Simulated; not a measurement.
# The K atom: HSE06 and PBE0 beside PBE

How do the levels and moments change when part of the exchange is made exact, and what does it cost? PBE is run first for comparison.

Method: DFT, plane waves (420 eV) with PBE-made PAW files, scalar-relativistic; functionals as named at each step.

**1. The system as given**

The box measures 14.0 × 14.4 × 14.8 Å; its three sides differ, so that it imposes no cubic symmetry.

As a file:

```xyz
1
Lattice="14.0000 0.0000 0.0000 0.0000 14.4000 0.0000 0.0000 0.0000 14.8000" Properties=species:S:1:pos:R:3 pbc="T T T"
K     7.0000    7.2000    7.4000
```

**2. PBE**

The run with PBE.

input.yaml reads:

```yaml
crystal:
  lattice:
    - [14.0, 0.0, 0.0]
    - [0.0, 14.4, 0.0]
    - [0.0, 0.0, 14.8]
  atoms:
    - { symbol: K, position: [0.5, 0.5, 0.5], spin: 0.995 }
  symmetry: { detect: false, time_reversal: true }
hamiltonian:
  xc: pbe
  pseudopotentials:
    kind: paw
    paw:
      K: "pseudopotentials/K.paw"
basis:
  ecutwfc: 420
  fft_grid_basis: typed
kpoints:
  mp_grid: { grid: [1, 1, 1], shift: [0, 0, 0] }
magnetization:
  spin_polarized: true
scf:
  occupations: { method: fermi_dirac, width: 0.01 }
```

The run is started by

```sh
$ dft run input.yaml --threads 4 --pin off --max-ram 10240MiB --backend cpu --events-out ev --progress --plain --runs-dir out
```

The log of the run, shortened:

```text
Warning: RAYON_NUM_THREADS=4 ignored (pool sized by the plan → 4); use --threads N
[...]
Pseudopotentials: kind: paw
Pseudopotential: K, paw, valence charge 9, recommended cutoff 420 eV (normal), <dir>
Functional definition: PBE
[...]
Crystal: 1 atoms, lattice volume = 2983.680 Å³
Basis set: ecut = 420 eV, 58327 PW (Γ)
Bands: 9, of which v1, the nominal top of the filled ones, is band 5 counted from 1 (4 counted from 0)
Symmetry: 1 space group operations
k-points: 1
[...]
Starting moments: Σ|m| = 0.995 μB on 1 of 1 site
[...]
SCF iter   1: F=—  HF=-1536.616631 eV  |F-HF|=—  |Δ(HF+E_count)|=         —  Δρ=3.87e-3 (↑3.87e-3 ↓3.57e-3)  dr2=4.87e-3  dr2_m=3.78e-1  M=0.998 μB ∫|m|=0.998 μB  β_m=0.30  ethr=5.79e-5  ⟨swp⟩=2.5  Hψ=215  notcnv=0
[...]
spin=Collinear: Resta preconditioning applied to the charge; magnetization (m = ρ↑ − ρ↓) channel mixes plain (no charge-response kernel on spin).
[...]
spin-set hold released at iteration 2 (site moments show no strong build): the magnetisation degrees of freedom join the quasi-Newton model from the next iteration; the mixer history was kept
[...]
SCF iter  11: F=-1536.915449 eV  HF=-1536.915449 eV  |F-HF|=6.82e-13  |Δ(HF+E_count)|=  7.97e-10  Δρ=1.00e-8 (↑1.00e-8 ↓7.95e-9)  dr2=1.43e-11  dr2_m=2.57e-13  M=1.000 μB ∫|m|=1.001 μB  ethr=1.00e-12  ⟨swp⟩=1.0  Hψ=51  notcnv=0
[...]
iteration 11: the least curvature of the free energy that was read at this close is 0.669 (0.944 in the run's own bands): not negative
SCF converged after 11 iterations
an eigenvalue changed by more than its tolerance at an iteration that met the thresholds in force, so the SCF went on 2 times, its first undamped step at iteration 10: the last check found none over its tolerance
Magnetization: 1.0000 μB (5.0000 up, 4.0000 down)
Absolute magnetization: 1.0021 μB (∫|ρ↑−ρ↓|, with the PAW one-centre terms)
Spin contamination: 0.0001 ħ² per cell (⟨S²⟩ above its minimum at these occupations)
Per-site moments (μB) at R_I (Å): [(0.9947276032675126, 5.775)]
Free energy (F): -1536.915449 eV
[...]
E sigma→0 (E₀):  -1536.915449 eV
Fermi energy:    -1.908125 eV
[...]
--- Band table (eV) ---
  k-point 0 ↑: bands = ["-35.1791", "-18.6638", "-18.6638", "-18.6637", "-2.4200", "-0.8259", "-0.8202", "-0.8132", "-0.2663"]
[...]
```

It took 10 s on 4 threads of Arm Neoverse V1, shared host; peak memory 1.5 GiB.

**3. HSE06 single point**

The run with HSE06.

Changes to input.yaml since step 2:

```diff
@@ -9,3 +9,3 @@
 hamiltonian:
-  xc: pbe
+  xc: hse06
   pseudopotentials:
```

The run is started by

```sh
$ dft run input.yaml --threads 4 --pin off --max-ram 10240MiB --backend cpu --events-out ev --progress --plain --runs-dir out
```

The log of the run, shortened:

```text
Warning: RAYON_NUM_THREADS=4 ignored (pool sized by the plan → 4); use --threads N
[...]
[... 2 set-up lines as earlier in the session ...]
Functional definition: HSE06
[...]
Crystal: 1 atoms, lattice volume = 2983.680 Å³
Basis set: ecut = 420 eV, 58327 PW (Γ)
Bands: 9, of which v1, the nominal top of the filled ones, is band 5 counted from 1 (4 counted from 0)
[... 1 set-up line as earlier in the session ...]
k-points: 1
[...]
Starting moments: Σ|m| = 0.995 μB on 1 of 1 site
[...]
SCF iter   1: F=—  HF=-1536.617115 eV  |F-HF|=—  |Δ(HF+E_count)|=         —  Δρ=3.89e-3 (↑3.89e-3 ↓3.55e-3)  dr2=5.76e-3  dr2_m=3.78e-1  M=0.998 μB ∫|m|=0.998 μB  β_m=0.30  ethr=4.71e-5  ⟨swp⟩=20.0  Hψ=229  notcnv=2  reapply=2
[...]
this state was not tested for a lower state beside it, because the functional holds exact exchange (a hybrid, or Hartree-Fock), whose exchange loop this test does not read (fock_operator); the stability check (scf.self_checks: high) cannot read this state: a pseudopotential is PAW: the [...]
hybrid SCF converged: 2 outer / 6 inner (+8 warm-up), last move |dexx| = 2.15e-8 eV, tail = 1.34e-7 eV
Magnetization: 1.0000 μB (5.0000 up, 4.0000 down)
Absolute magnetization: 1.0023 μB (∫|ρ↑−ρ↓|, with the PAW one-centre terms)
Spin contamination: 0.0001 ħ² per cell (⟨S²⟩ above its minimum at these occupations)
Per-site moments (μB) at R_I (Å): [(0.9948542935364859, 5.775)]
Free energy (F): -1537.815779 eV
Frozen-core exchange: fock
[...]
E sigma→0 (E₀):  -1537.815779 eV
Fermi energy:    -1.840770 eV
[...]
--- Band table (eV) ---
  k-point 0 ↑: bands = ["-38.1956", "-20.2974", "-20.2973", "-20.2972", "-2.5361", "-0.7606"]
[...]
  guard bands above this table: 3 of the run's 9 bands. The solve was not asked for them (output.publish_guard_bands: true or output.eigenvalues: true publishes all)
```

Run time: 9.7 s. Hardware: 4 threads of Arm Neoverse V1, shared host; peak memory 1.6 GiB.

**4. PBE0 single point**

The run with PBE0.

Changes to input.yaml since step 3:

```diff
@@ -9,3 +9,3 @@
 hamiltonian:
-  xc: hse06
+  xc: pbe0
   pseudopotentials:
```

The run is started by

```sh
$ dft run input.yaml --threads 4 --pin off --max-ram 10240MiB --backend cpu --events-out ev --progress --plain --runs-dir out
```

The log of the run, shortened:

```text
Warning: RAYON_NUM_THREADS=4 ignored (pool sized by the plan → 4); use --threads N
[...]
[... 2 set-up lines as earlier in the session ...]
Functional definition: PBE0
[...]
Crystal: 1 atoms, lattice volume = 2983.680 Å³
Basis set: ecut = 420 eV, 58327 PW (Γ)
Bands: 9, of which v1, the nominal top of the filled ones, is band 5 counted from 1 (4 counted from 0)
[... 1 set-up line as earlier in the session ...]
k-points: 1
[...]
Starting moments: Σ|m| = 0.995 μB on 1 of 1 site
[...]
SCF iter   1: F=—  HF=-1536.617088 eV  |F-HF|=—  |Δ(HF+E_count)|=         —  Δρ=3.89e-3 (↑3.89e-3 ↓3.55e-3)  dr2=5.71e-3  dr2_m=3.78e-1  M=0.998 μB ∫|m|=0.998 μB  β_m=0.30  ethr=4.68e-5  ⟨swp⟩=20.0  Hψ=229  notcnv=2  reapply=2
[...]
this state was not tested for a lower state beside it, because the functional holds exact exchange (a hybrid, or Hartree-Fock), whose exchange loop this test does not read (fock_operator); the stability check (scf.self_checks: high) cannot read this state: a pseudopotential is PAW: the [...]
hybrid SCF converged: 2 outer / 6 inner (+8 warm-up), last move |dexx| = 4.39e-8 eV, tail = 7.42e-8 eV
Magnetization: 1.0000 μB (5.0000 up, 4.0000 down)
Absolute magnetization: 1.0024 μB (∫|ρ↑−ρ↓|, with the PAW one-centre terms)
Spin contamination: 0.0001 ħ² per cell (⟨S²⟩ above its minimum at these occupations)
Per-site moments (μB) at R_I (Å): [(0.9947711962061904, 5.775)]
Free energy (F): -1538.043144 eV
Frozen-core exchange: fock
[...]
E sigma→0 (E₀):  -1538.043144 eV
Fermi energy:    -1.885424 eV
[...]
--- Band table (eV) ---
  k-point 0 ↑: bands = ["-38.6260", "-20.7147", "-20.7147", "-20.7146", "-2.8745", "-0.4828"]
[...]
  guard bands above this table: 3 of the run's 9 bands. The solve was not asked for them (output.publish_guard_bands: true or output.eigenvalues: true publishes all)
```

Wall time 9.2 s (4 threads of Arm Neoverse V1, shared host); peak memory 1.7 GiB.

**5. Side by side**

| functional | gap between levels | Fermi energy (eV) | magnetic state | SCF cycles | exchange loops | CPU time |
| --- | --- | --- | --- | --- | --- | --- |
| PBE | 1.02 eV | -1.908 | total moment 1.00 μB | 11 | - | 37 s |
| HSE06 | 1.39 eV | -1.841 | total moment 1.00 μB | 14 | 2 | 32 s |
| PBE0 | 1.98 eV | -1.885 | total moment 1.00 μB | 14 | 2 | 31 s |

**6. Results**

```
                                   quantity                 value
                                   PBE: gap               1.02 eV
                        PBE: magnetic state  total moment 1.00 μB
                                 HSE06: gap               1.39 eV
                      HSE06: magnetic state  total moment 1.00 μB
          HSE06: SCF cycles, exchange loops                 14, 2
           HSE06: CPU time over that of PBE                  0.87
                                  PBE0: gap               1.98 eV
                       PBE0: magnetic state  total moment 1.00 μB
           PBE0: SCF cycles, exchange loops                 14, 2
            PBE0: CPU time over that of PBE                  0.83
HSE06: above the element's usual form (bcc)          0.84 eV/atom
```

In words: The gap goes from 1.02 eV under PBE to 1.39 eV under HSE06. HSE06 and PBE took about the same CPU time here. PBE0 gives a gap of 1.98 eV. HSE06 needed 2 outer loops of the exchange operator. The atom lies 0.84 eV above the element's usual form under HSE06 (from a run of its own). The total energies in the logs cannot be compared from one functional to another.
